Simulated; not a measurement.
**MnSnTe3: a trial structure relaxed**

Aim: relax MnSnTe3 from this start, cubic perovskite type (Pm-3m, No. 221), and see where it ends.

Method: DFT PBE, scalar-relativistic, plane waves, PAW.

1 further run of the same task is left out (it didn't finish).

## 1. The system as given

It takes space group Pm-3m (No. 221, cubic). The conventional cell has a = 5.069 Å, b = 5.069 Å, c = 5.069 Å, α = 90.00°, β = 90.00°, γ = 90.00°. Around Mn (site symmetry m-3m) lie 12 Te at 3.58 Å. Around Sn (site symmetry m-3m) lie 6 Te at 2.53 Å. Te (site symmetry 4/mmm) is surrounded by 2 Sn at 2.53 Å and 4 Mn at 3.58 Å.

As a file:

```
Mn Sn Te
1.0
     5.06934    0.00000    0.00000
     0.00000    5.06934    0.00000
     0.00000    0.00000    5.06934
Mn Sn Te
1 1 3
Direct
  0.00000 0.00000 0.00000
  0.50000 0.50000 0.50000
  0.00000 0.50000 0.50000
  0.50000 0.00000 0.50000
  0.50000 0.50000 0.00000
```

## 2. Quick check of gap, pressure and forces

input.yaml reads:

```yaml
crystal:
  lattice:
    - [5.0693392931, 0.0, 0.0]
    - [0.0, 5.0693392931, 0.0]
    - [0.0, 0.0, 5.0693392931]
  atoms:
    - { symbol: Mn, position: [0.0, 0.0, 0.0], spin: 4.0 }
    - { symbol: Sn, position: [0.5, 0.5, 0.5] }
    - { symbol: Te, position: [0.0, 0.5, 0.5] }
    - { symbol: Te, position: [0.5, 0.0, 0.5] }
    - { symbol: Te, position: [0.5, 0.5, 0.0] }
basis:
  ecutwfc: 420
kpoints:
  mp_grid: { grid: [4, 4, 4] }
hamiltonian:
  xc: pbe
scf:
  occupations: { method: gaussian, width: 0.1 }
  lower_state_search: "off"
output:
  forces: true
  stress: true
  eigenvalues: true
  populations: true
magnetization:
  spin_polarized: true
```

Run with:

```bash
$ dft run input.yaml --threads 1 --pin off --max-ram 2560MiB --backend cpu --events-out ev --progress --plain --runs-dir out
```

Output, shortened:

```text
Warning: RAYON_NUM_THREADS=1 ignored (pool sized by the plan → 1); use --threads N
[...]
Pseudopotentials: kind: paw
Pseudopotential: Mn, paw, valence charge 15, recommended cutoff 420 eV (normal), Mn.paw
Pseudopotential: Sn, paw, valence charge 14, recommended cutoff 420 eV (normal), Sn.paw
Pseudopotential: Te, paw, valence charge 16, recommended cutoff 420 eV (normal), Te.paw
Functional definition: PBE
[...]
Crystal: 5 atoms, lattice volume = 130.273 Å³
Basis set: ecut = 420 eV, 2517 PW (Γ), exchange–correlation on 72×72×72 points (8 copies of the dense FFT grid, shifted against one another)
Bands: 49, of which v1, the nominal top of the filled ones, is band 39 counted from 1 (38 counted from 0)
Symmetry: 48 space group operations
Space group: Pm-3m (ITA 221), of the structure as read, at distance tolerance 5.1e-5 Å
Magnetic group: BNS 221.92 (UNI 1594), of the structure as read, at distance tolerance 5.1e-5 Å
k-points: 10 of 64
[...]
Starting moments: Σ|m| = 4 μB on 1 of 5 sites
[...]
SCF iter   1: F=—  HF=-30862.475687 eV  |F-HF|=—  |Δ(HF+E_count)|=         —  Δρ=2.41e-1 (↑5.45e-2 ↓2.41e-1)  dr2=1.57e2  dr2_m=1.08e1  M=1.037 μB ∫|m|=1.075 μB  β_m=0.30  ethr=3.10e-3  ⟨swp⟩=7.7  Hψ=4072  notcnv=0  defer=6
[...]
spin=Collinear: Kerker preconditioning applied to the charge; magnetization (m = ρ↑ − ρ↓) channel mixes plain (no charge-response kernel on spin).
[...]
SCF converged after 12 iterations
Magnetization: 4.5208 μB (40.7604 up, 36.2396 down)
Absolute magnetization: 5.1588 μB (∫|ρ↑−ρ↓|, with the PAW one-centre terms)
Spin contamination: 0.4882 ħ² per cell (⟨S²⟩ above its minimum at these occupations)
Per-site moments (μB) at R_I (Å): [(4.738003370991332, 1.478632728493152), (-0.00840016770092864, 1.0455512292018752), (-0.04779239900893957, 1.0455512292018752), (-0.047792399008939786, 1.0455512292018752), (-0.04779239900893844, 1.0455512292018752)]
Free energy (F): -30856.188782 eV
[...]
E sigma→0 (E₀):  -30856.175944 eV
Entropy (-TS):   -0.025676 eV (-5.135 meV/atom)
Fermi energy:    11.186659 eV
[...]
--- Forces (eV/Å), atoms counted from 1 ---
  atom   1  Mn    -0.00000000    -0.00000000    -0.00000000
  atom   2  Sn     0.00000000    -0.00000000    -0.00000000
  atom   3  Te     0.00000000    -0.00000000     0.00000000
  atom   4  Te    -0.00000000    -0.00000000    -0.00000000
  atom   5  Te     0.00000000    -0.00000000     0.00000000
[...]
--- Stress (GPa, compression-positive) ---
       25.446085       0.000000       0.000000
        0.000000      25.446085       0.000000
        0.000000       0.000000      25.446085
  P = ⅓ Tr σ = 25.4461 GPa (254.461 kbar)
--- Band table (eV; the first three rows and the last of 20) ---
[...]
--- Löwdin populations: 5 sites ---
  site symbol       q [e]    m [muB]
     0     Mn     14.1961     4.8323
     1     Sn     13.7461    -0.0022
     2     Te     16.1875    -0.1153
     3     Te     16.1875    -0.1153
     4     Te     16.1875    -0.1153
  spilling = 0.006434 (of n_electrons = 77.000000)
```

It took 11 s on 1 thread of Arm Neoverse V2, shared host; peak memory 0.46 GiB.

By site:

| atom | moment in the atom's sphere (μB) | Löwdin electrons |
| --- | --- | --- |
| Mn1 | 4.74 | 14.20 |
| Sn2 | -0.01 | 13.75 |
| Te3 | -0.05 | 16.19 |
| Te4 | -0.05 | 16.19 |
| Te5 | -0.05 | 16.19 |

The Löwdin counts miss 0.50 of the 77 electrons, which the atomic orbitals do not span, so they are no charges.

From the probe: pressure 25.4 GPa, largest force 0.00 eV/Å, gap on this mesh none (metal). Stress or forces are large, so a loose relaxation on a coarse mesh comes first.

## 3. Rough relaxation on the coarse mesh

input.yaml, as its differences from that of step 2:

```diff
@@ -6,3 +6,3 @@
   atoms:
-    - { symbol: Mn, position: [0.0, 0.0, 0.0], spin: 4.0 }
+    - { symbol: Mn, position: [0.0, 0.0, 0.0], spin: 5.21 }
     - { symbol: Sn, position: [0.5, 0.5, 0.5] }
@@ -27 +27,6 @@
   spin_polarized: true
+relax:
+  adjacent_minimum: "off"
+  f_tol: 0.04
+  max_steps: 70
+  cell: { stress_tol: 0.4 }
```

Run with:

```bash
$ dft run input.yaml --threads 1 --pin off --max-ram 2560MiB --backend cpu --events-out ev --progress --plain --runs-dir out
```

Output:

```text
Warning: RAYON_NUM_THREADS=1 ignored (pool sized by the plan → 1); use --threads N
Engine: dft, aarch64-unknown-linux-gnu
[... 5 set-up lines as earlier in the session ...]
  parameter kappa = 0.804
  parameter beta = 0.06672455060314922
  exchange = pbe_x(kappa = kappa, mu = beta*pi^2/3)
  correlation = pbe_c(beta = beta)
Crystal: 5 atoms, lattice volume = 130.273 Å³
Basis set: ecut = 420 eV, 2517 PW (Γ), exchange–correlation on 72×72×72 points (8 copies of the dense FFT grid, shifted against one another)
Bands: 50, of which v1, the nominal top of the filled ones, is band 39 counted from 1 (38 counted from 0)
[... 2 set-up lines as earlier in the session ...]
Magnetic group: BNS 221.92 (UNI 1594), of the structure as read, at distance tolerance 5.1e-5 Å
k-points: 10 of 64
Non-local potential: Mn, projectors of the file, l = 0: 3, l = 1: 2, l = 2: 3, l = 3: 1
Non-local potential: Sn, projectors of the file, l = 0: 2, l = 1: 2, l = 2: 2, l = 3: 2
Non-local potential: Te, projectors of the file, l = 0: 2, l = 1: 2, l = 2: 2, l = 3: 2
PAW form: soft (Blöchl's): semilocal exchange-correlation on the pseudo side does not see the compensation charge
PAW one-centre angular grid: Mn, 590 points (default); XC on 64 Gauss nodes
PAW one-centre angular grid: Sn, 590 points (default); XC on 64 Gauss nodes
PAW one-centre angular grid: Te, 590 points (default); XC on 64 Gauss nodes
Initial density: superposition of atomic densities (chi_scale 0.1, normalization cell, long waves kept (reshape's long-wave potential 0.01 eV rms))
Starting moments: Σ|m| = 5.21 μB on 1 of 5 sites
Initial wavefunctions: pseudopotential atomic-orbital guess
Functional: x = pbe(κ = 0.804, μ = 0.2195149727645171), c = pbe(β = 0.06672455060314922)
SCF iter   1: F=—  HF=-30859.975052 eV  |F-HF|=—  |Δ(HF+E_count)|=         —  Δρ=2.47e-1 (↑2.29e-2 ↓2.47e-1)  dr2=1.24e2  dr2_m=1.66e1  M=1.469 μB ∫|m|=1.470 μB  β_m=0.30  ethr=3.10e-3  ⟨swp⟩=7.8  Hψ=4249  notcnv=0  defer=5
preconditioner: auto → Kerker (q_TF=auto, 2.499 Å⁻¹)  [metal: Δε(μ)=0.027 eV  Ē_g=12.969 eV  σ=0.100 eV  W_gap=0.15  n_scr=32 (ndim 8)  ℏωp=20.3 eV  f_vac=0.000  D(μ)=5.26/eV (n_scr^D=32)]
spin=Collinear: Kerker preconditioning applied to the charge; magnetization (m = ρ↑ − ρ↓) channel mixes plain (no charge-response kernel on spin).
SCF iter   2: F=—  HF=-30860.431158 eV  |F-HF|=—  |Δ(HF+E_count)|=   4.56e-1  Δρ=1.30e-1 (↑1.30e-1 ↓5.73e-2)  dr2=4.75e1  dr2_m=1.77e0  M=3.642 μB ∫|m|=3.780 μB  β_m=0.30  ethr=3.10e-3  ⟨swp⟩=4.2  Hψ=2387  notcnv=0  defer=80
SCF iter   3: F=—  HF=-30856.234623 eV  |F-HF|=—  |Δ(HF+E_count)|=    4.20e0  Δρ=4.59e-2 (↑1.35e-2 ↓4.59e-2)  dr2=2.70e0  dr2_m=7.44e-1  M=4.515 μB ∫|m|=5.058 μB  β_m=1.00  ethr=3.10e-3  ⟨swp⟩=3.8  Hψ=2259  notcnv=0  defer=73
SCF iter   4: F=—  HF=-30855.885348 eV  |F-HF|=—  |Δ(HF+E_count)|=   3.49e-1  Δρ=1.06e-2 (↑5.07e-3 ↓1.06e-2)  dr2=3.40e-1  dr2_m=3.02e-2  M=4.515 μB ∫|m|=5.150 μB  β_m=1.00  ethr=3.10e-3  ⟨swp⟩=2.7  Hψ=1733  notcnv=0  defer=86
SCF iter   5: F=—  HF=-30855.986404 eV  |F-HF|=—  |Δ(HF+E_count)|=   1.01e-1  Δρ=4.69e-3 (↑3.91e-3 ↓4.69e-3)  dr2=6.21e-2  dr2_m=1.35e-3  M=4.506 μB ∫|m|=5.014 μB  β_m=0.30  ethr=4.41e-4  ⟨swp⟩=2.1  Hψ=1554  notcnv=0  defer=88
Mixer restart at iter 5: flushing history
spin-set hold released at iteration 5 (site moments contracting): the magnetisation degrees of freedom join the quasi-Newton model from the next iteration; the mixer history was flushed
SCF iter   6: F=—  HF=-30856.082359 eV  |F-HF|=—  |Δ(HF+E_count)|=   9.60e-2  Δρ=1.58e-3 (↑1.58e-3 ↓1.55e-3)  dr2=1.79e-2  dr2_m=5.23e-4  M=4.513 μB ∫|m|=5.098 μB  β_m=0.52  ethr=8.07e-5  ⟨swp⟩=2.0  Hψ=1800  notcnv=0  defer=89
SCF iter   7: F=—  HF=-30856.170473 eV  |F-HF|=—  |Δ(HF+E_count)|=   8.81e-2  Δρ=1.81e-3 (↑1.81e-3 ↓8.39e-4)  dr2=5.65e-3  dr2_m=5.53e-4  M=4.516 μB ∫|m|=5.105 μB  β_m=0.72  ethr=2.32e-5  ⟨swp⟩=2.0  Hψ=1710  notcnv=0  defer=89
SCF iter   8: F=—  HF=-30856.188564 eV  |F-HF|=—  |Δ(HF+E_count)|=   1.81e-2  Δρ=4.47e-4 (↑2.26e-4 ↓4.47e-4)  dr2=8.28e-4  dr2_m=6.06e-5  M=4.522 μB ∫|m|=5.146 μB  β_m=0.81  ethr=7.34e-6  ⟨swp⟩=2.0  Hψ=1819  notcnv=0  defer=89
SCF iter   9: F=—  HF=-30856.188737 eV  |F-HF|=—  |Δ(HF+E_count)|=   1.74e-4  Δρ=1.21e-4 (↑9.20e-5 ↓1.21e-4)  dr2=8.87e-5  dr2_m=2.66e-6  M=4.521 μB ∫|m|=5.150 μB  β_m=0.91  ethr=1.08e-6  ⟨swp⟩=1.9  Hψ=971  notcnv=0  defer=89
SCF iter  10: F=—  HF=-30856.188781 eV  |F-HF|=—  |Δ(HF+E_count)|=   4.32e-5  Δρ=3.63e-5 (↑3.63e-5 ↓2.95e-5)  dr2=6.31e-6  dr2_m=2.82e-7  M=4.521 μB ∫|m|=5.156 μB  β_m=0.95  ethr=1.15e-7  ⟨swp⟩=2.0  Hψ=1208  notcnv=0  defer=89
SCF iter  11: F=—  HF=-30856.188782 eV  |F-HF|=—  |Δ(HF+E_count)|=   1.61e-6  Δρ=1.11e-5 (↑1.11e-5 ↓7.21e-6)  dr2=5.44e-7  dr2_m=3.46e-8  M=4.521 μB ∫|m|=5.158 μB  β_m=0.96  ethr=8.19e-9  ⟨swp⟩=2.0  Hψ=1432  notcnv=0  defer=89
SCF iter  12: F=—  HF=-30856.188782 eV  |F-HF|=—  |Δ(HF+E_count)|=   1.11e-7  Δρ=7.96e-6 (↑7.96e-6 ↓7.69e-6)  dr2=4.22e-7  dr2_m=4.46e-9  M=4.521 μB ∫|m|=5.158 μB  β_m=0.98  ethr=1.30e-10  ⟨swp⟩=13.1  Hψ=5199  notcnv=0
SCF iter  13: F=-30856.188782 eV  HF=-30856.188782 eV  |F-HF|=2.14e-8  |Δ(HF+E_count)|=   2.02e-8  Δρ=3.13e-6 (↑2.04e-6 ↓3.13e-6)  dr2=3.02e-8  dr2_m=2.27e-9  M=4.521 μB ∫|m|=5.158 μB  ethr=1.30e-10  ⟨swp⟩=3.2  Hψ=3181  notcnv=0
SCF 1 converged in 13 iterations: F = -30856.188782 eV  dr2 = 3.02e-8
relax step   1: F+E_penalty+E_count = -30856.18878232 eV  Δ(F+E_penalty+E_count) = +0.000e0 eV  max|allowed force component| = 1.010e-28 eV/Å  Δτ_max = 0.0000 Å  P = +25.446 GPa  Ω = 130.273 Å³  (13 SCF iters, dr2 threshold 1.00e-7 eV, accepted)
[... from here on, the SCF cycles and remarks between the steps are left out ...]
relax step   2: F+E_penalty+E_count = -30858.33932123 eV  Δ(F+E_penalty+E_count) = -2.151e0 eV  max|allowed force component| = 4.944e-30 eV/Å  Δτ_max = 0.0000 Å  P = +10.733 GPa  Ω = 150.269 Å³  energy of the carried Pulay correction = -7.349e-3 eV  (10 SCF iters, dr2 threshold 5.00e-7 eV, accepted)
relax step   3: F+E_penalty+E_count = -30859.11819762 eV  Δ(F+E_penalty+E_count) = -7.789e-1 eV  max|allowed force component| = 9.808e-30 eV/Å  Δτ_max = 0.0000 Å  P = +3.294 GPa  Ω = 169.145 Å³  energy of the carried Pulay correction = -1.339e-2 eV  (10 SCF iters, dr2 threshold 5.00e-7 eV, accepted)
relax step   4: F+E_penalty+E_count = -30859.24059767 eV  Δ(F+E_penalty+E_count) = -1.224e-1 eV  max|allowed force component| = 1.659e-28 eV/Å  Δτ_max = 0.0000 Å  P = +0.189 GPa  Ω = 181.220 Å³  energy of the carried Pulay correction = -1.688e-2 eV  (7 SCF iters, dr2 threshold 5.00e-7 eV, accepted)
relax step   5: F+E_penalty+E_count = -30859.28138733 eV  Δ(F+E_penalty+E_count) = -4.079e-2 eV  max|allowed force component| = 1.117e-28 eV/Å  Δτ_max = 0.0000 Å  P = +0.601 GPa  Ω = 181.220 Å³  stress off target by 6.01e-1 GPa  SCF on the basis re-selected at this cell (its energy is not comparable with the rows above)  (8 SCF iters)
relax step   6: F+E_penalty+E_count = -30859.28678608 eV  Δ(F+E_penalty+E_count) = -5.399e-3 eV  max|allowed force component| = 2.582e-29 eV/Å  Δτ_max = 0.0000 Å  P = +0.064 GPa  Ω = 184.151 Å³  energy of the carried Pulay correction = -6.099e-4 eV  (6 SCF iters, dr2 threshold 5.00e-7 eV, accepted)
relax step   7: F+E_penalty+E_count = -30859.28733637 eV  Δ(F+E_penalty+E_count) = -5.503e-4 eV  max|allowed force component| = 6.258e-30 eV/Å  Δτ_max = 0.0000 Å  P = +0.062 GPa  Ω = 184.151 Å³  stress off target by 6.19e-2 GPa  SCF on the basis re-selected at this cell (its energy is not comparable with the rows above)  (6 SCF iters)
basis re-selected at this cell: Δ(F+E_penalty+E_count) = -5.503e-4 eV, ΔP = -0.002 GPa vs the last step (what re-selecting the basis moved, of the pressure what is left beyond the Pulay correction that the steps carried, after the strain that the cell walked since its last selection, with what the two solves' SCF thresholds leave and, on support functions, any second-order correction that the steps lacked; it is no measure of the basis error at this ecutwfc). This SCF's stress stands 6.19e-2 GPa from its target on what of the cell is left free (relax.cell.stress_tol is 4.00e-1 GPa) and its largest allowed force component is 6.26e-30 eV/Å (relax.f_tol is 4.00e-2 eV/Å): within both
SCF converged after 6 iterations
Magnetization: 4.6603 μB (40.8301 up, 36.1699 down)
Absolute magnetization: 5.6893 μB (∫|ρ↑−ρ↓|, with the PAW one-centre terms)
Spin contamination: 0.6199 ħ² per cell (⟨S²⟩ above its minimum at these occupations)
Per-site moments (μB) at R_I (Å): [(5.080162639067331, 1.6594592771650614), (-0.008088777256593646, 1.1734149079863412), (-0.09466724377406402, 1.1734149079863414), (-0.09466724377406402, 1.1734149079863414), (-0.09466724377406381, 1.1734149079863412)]
Free energy (F): -30859.287336 eV
Harris-Foulkes:  -30859.287336 eV  (|F-HF|=3.25e-9)
Internal energy: -30859.255285 eV  (E = F + TS)
E sigma→0 (E₀):  -30859.271311 eV
Entropy (-TS):   -0.032051 eV (-6.410 meV/atom)
Fermi energy:    6.370303 eV
--- Per-component energies (eV) ---
  E_band       = -1395.775189
  E_kinetic    = 1020.696435
  E_local      = -8295.374306  (includes V_loc(G=0)·N_el)
  E_nonlocal   = -706.899593
  E_hartree    = 4469.380209
  E_xc         = -860.565340
  E_vxc        = -542.488141  (∫ρ·V_xc dr)
  E_paw        = -19433.983773  (= ΣΔE_a)
  E_vpaw       = -1810.469722  (= ΣTr[D̂ρ^β])
  E_aug_tail   = -0.000546  (compensation charges beyond the density's cutoff)
  E_ewald      = -7052.508371
  E_smearing   = -0.032051  (= −TS)
  E_closure    = 0.000000  (closes the sum)
  Σ components = -30859.287336   (vs F -30859.287336, Δ=0.00e0)
--- Forces (eV/Å), atoms counted from 1 ---
  atom   1  Mn    -0.00000000     0.00000000    -0.00000000
  atom   2  Sn     0.00000000    -0.00000000     0.00000000
  atom   3  Te     0.00000000    -0.00000000    -0.00000000
  atom   4  Te     0.00000000     0.00000000     0.00000000
  atom   5  Te     0.00000000    -0.00000000    -0.00000000
  max |Σ_I F_I| component: 1.08e-29 eV/Å
--- Stress (GPa, compression-positive) ---
        0.061933       0.000000       0.000000
        0.000000       0.061933      -0.000000
        0.000000      -0.000000       0.061933
  P = ⅓ Tr σ = 0.0619 GPa (0.619 kbar)
--- Band table (eV; the first three rows and the last of 20) ---
  k-point 0 ↑: bands = ["-76.4487", "-45.1943", "-45.1943", "-45.1943", "-29.9867", "-29.9837", "-29.9837", "-29.9337", "-29.9337", "-29.9337", "-29.9278", "-29.9278", "-29.9278", "-29.8159", "-29.8159", "-29.8147", "-29.8147", "-29.8147", "-29.8133", "-15.3473", "-15.3473", "-15.2763", "-15.2763", "-15.2763", "-5.6734", "-3.3934", "-3.3934", "1.8103", "1.8103", "1.8103", "1.8276", "2.6051", "2.6051", "2.6170", "2.6170", "2.6170", "5.2851", "5.8071", "5.8071", "5.8071", "5.8426", "5.8426", "5.8426", "10.9617", "10.9617", "10.9617", "11.2220", "11.2220", "11.2220", "11.3030"]
[... 3 lines left out ...]
--- Relaxed structure (5 steps of the walk, 5 accepted, 2 SCFs on fresh bases) ---
  F+E_penalty+E_count = -30859.28733637 eV   max|allowed force component| = 6.258e-30 eV/Å   (the final SCF, on the basis selected at the relaxed cell)
  cell:  # Å, volume = 184.1505 Å³
    - [5.689284402358019, 2.086424106419506e-34, 6.419766481290786e-34]
    - [1.7493863661517393e-33, 5.689284402358019, -1.0271626370065257e-33]
    - [2.182720603638867e-33, -1.0271626370065257e-33, 5.689284402358018]
  atoms:
    - { symbol: Mn, position: [-1.9755702137434562e-34, 2.786060557846552e-35, 6.585234045816936e-35] }
    - { symbol: Sn, position: [0.5, 0.5, 0.5] }
    - { symbol: Te, position: [-1.2157355161487914e-34, 0.5, 0.5] }
    - { symbol: Te, position: [0.5, 2.0515536835041387e-34, 0.5] }
    - { symbol: Te, position: [0.5, 0.5, 6.585234045815783e-35] }
--- Löwdin populations: 5 sites ---
  site symbol       q [e]    m [muB]
     0     Mn     14.1594     5.1680
     1     Sn     13.7579    -0.0021
     2     Te     16.2563    -0.1800
     3     Te     16.2563    -0.1800
     4     Te     16.2563    -0.1800
  spilling = 0.004075 (of n_electrons = 77.000000)
```

It took 71 s on 1 thread of Arm Neoverse V2, shared host; peak memory 0.55 GiB.

Relaxation path:

| step | E - E(step 1) (eV/cell) | largest force component (eV/Å) | pressure (GPa) | volume (Å³) |
| --- | --- | --- | --- | --- |
| 1 | 0.0000 | 0.0000 | 25.45 | 130.27 |
| 2 | -2.1505 | 0.0000 | 10.73 | 150.27 |
| 3 | -2.9294 | 0.0000 | 3.29 | 169.14 |
| 4 | -3.0518 | 0.0000 | 0.19 | 181.22 |
| 5 | -3.0926 | 0.0000 | 0.60 | 181.22 |
| 6 | -3.0980 | 0.0000 | 0.06 | 184.15 |
| 7 | -3.0986 | 0.0000 | 0.06 | 184.15 |

Step 1 is the start. Steps 5, 7 each repeat the geometry before them on a plane-wave basis chosen anew, so the energy can jump there without any move.

|  | before | after | change |
| --- | --- | --- | --- |
| a (Å) | 5.069 | 5.689 | +12.2 % |
| b (Å) | 5.069 | 5.689 | +12.2 % |
| c (Å) | 5.069 | 5.689 | +12.2 % |
| volume (Å³/atom) | 26.05 | 36.83 | +41.4 % |
| shortest distance (Å) | 2.535 | 2.845 | +12.2 % |
| space group (0.01 Å) | Pm-3m | Pm-3m | same |

The run keeps the 48 symmetry operations of the start, so it could not have lowered the symmetry.

Site by site:

| atom | moment in the atom's sphere (μB) | Löwdin electrons |
| --- | --- | --- |
| Mn1 | 5.08 | 14.16 |
| Sn2 | -0.01 | 13.76 |
| Te3 | -0.09 | 16.26 |
| Te4 | -0.09 | 16.26 |
| Te5 | -0.09 | 16.26 |

The Löwdin counts miss 0.31 of the 77 electrons, which the atomic orbitals do not span, so they are no charges.

(Continued in part 2 of 2.)
